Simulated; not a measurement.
# Tl3Cl4: the cost of one run

Program: an electronic-structure code. Level of theory: DFT PBEsol, scalar-relativistic, plane waves, PAW. These are calculated values, not measurements.

The COD entry's cell or inner coordinates are ideal or old and differ from later refinements, so a difference from it is no clean test against experiment.

**1. The system as given**

It takes space group P4/mmm (No. 123, tetragonal). The conventional cell has a = 3.834 Å, b = 3.834 Å, c = 29.502 Å, α = 90.00°, β = 90.00°, γ = 90.00°. Cl (site symmetry 4mm) is surrounded by 4 Tl at 3.32 Å. Around Tl (site symmetry 4mm) lie 8 Cl at 3.32 Å. Around Cl (site symmetry 4mm) lie 8 Tl at 3.32 Å. Tl (site symmetry 4/mmm) has 8 Cl at 3.32 Å as nearest neighbours.

Structure file:

```cif
data_structure
_symmetry_space_group_name_H-M 'P4/mmm'
_symmetry_Int_Tables_number 123
_cell_length_a 3.8340
_cell_length_b 3.8340
_cell_length_c 29.5020
_cell_angle_alpha 90.000
_cell_angle_beta 90.000
_cell_angle_gamma 90.000
_cell_volume 433.67
loop_
_atom_site_label
_atom_site_type_symbol
_atom_site_symmetry_multiplicity
_atom_site_Wyckoff_symbol
_atom_site_fract_x
_atom_site_fract_y
_atom_site_fract_z
_atom_site_occupancy
Cl1 Cl 2 h 0.50000 0.50000 0.30506 1
Tl1 Tl 2 g 0.00000 0.00000 0.37004 1
Cl2 Cl 2 h 0.50000 0.50000 0.43502 1
Tl2 Tl 1 b 0.00000 0.00000 0.50000 1
```

Slab cut from the bulk at the bulk's listed lattice constants, lower half held.

**2. Relaxing the atoms**

input.yaml reads:

```yaml
crystal:
  lattice:
    - [3.834, 0.0, 0.0]
    - [0.0, 3.834, 0.0]
    - [0.0, 0.0, 29.5020002038]
  atoms:
    - { symbol: Cl, position: [0.5, 0.5, 0.3050640613] }
    - { symbol: Tl, position: [0.0, 0.0, 0.3700427109] }
    - { symbol: Cl, position: [0.5, 0.5, 0.4350213504] }
    - { symbol: Tl, position: [0.0, 0.0, 0.5] }
    - { symbol: Cl, position: [0.5, 0.5, 0.5649786496] }
    - { symbol: Tl, position: [0.0, 0.0, 0.6299572891] }
    - { symbol: Cl, position: [0.5, 0.5, 0.6949359387] }
basis:
  ecutwfc: 420
  fft_grid_basis: typed
kpoints:
  mp_grid: { grid: [7, 7, 1] }
hamiltonian:
  xc: pbesol
scf:
  occupations: { method: gaussian, width: 0.05 }
output:
  forces: true
  eigenvalues: true
efield:
  axis: 3
  dipole_correction: true
  ramp_width: 0.04
relax:
  adjacent_minimum: "off"
  f_tol: 0.04
  max_steps: 40
  constraints: [{ sites: [0, 1, 2] }]
```

Started as:

```
$ dft run input.yaml --threads 1 --pin off --max-ram 2211MiB --backend cpu --events-out ev --progress --plain --runs-dir out
```

Q: Estimate wall time and peak memory on 1 thread of Intel Xeon Platinum 8488C (Sapphire Rapids), shared host.

About 2 min, with a peak of 0.62 GiB.
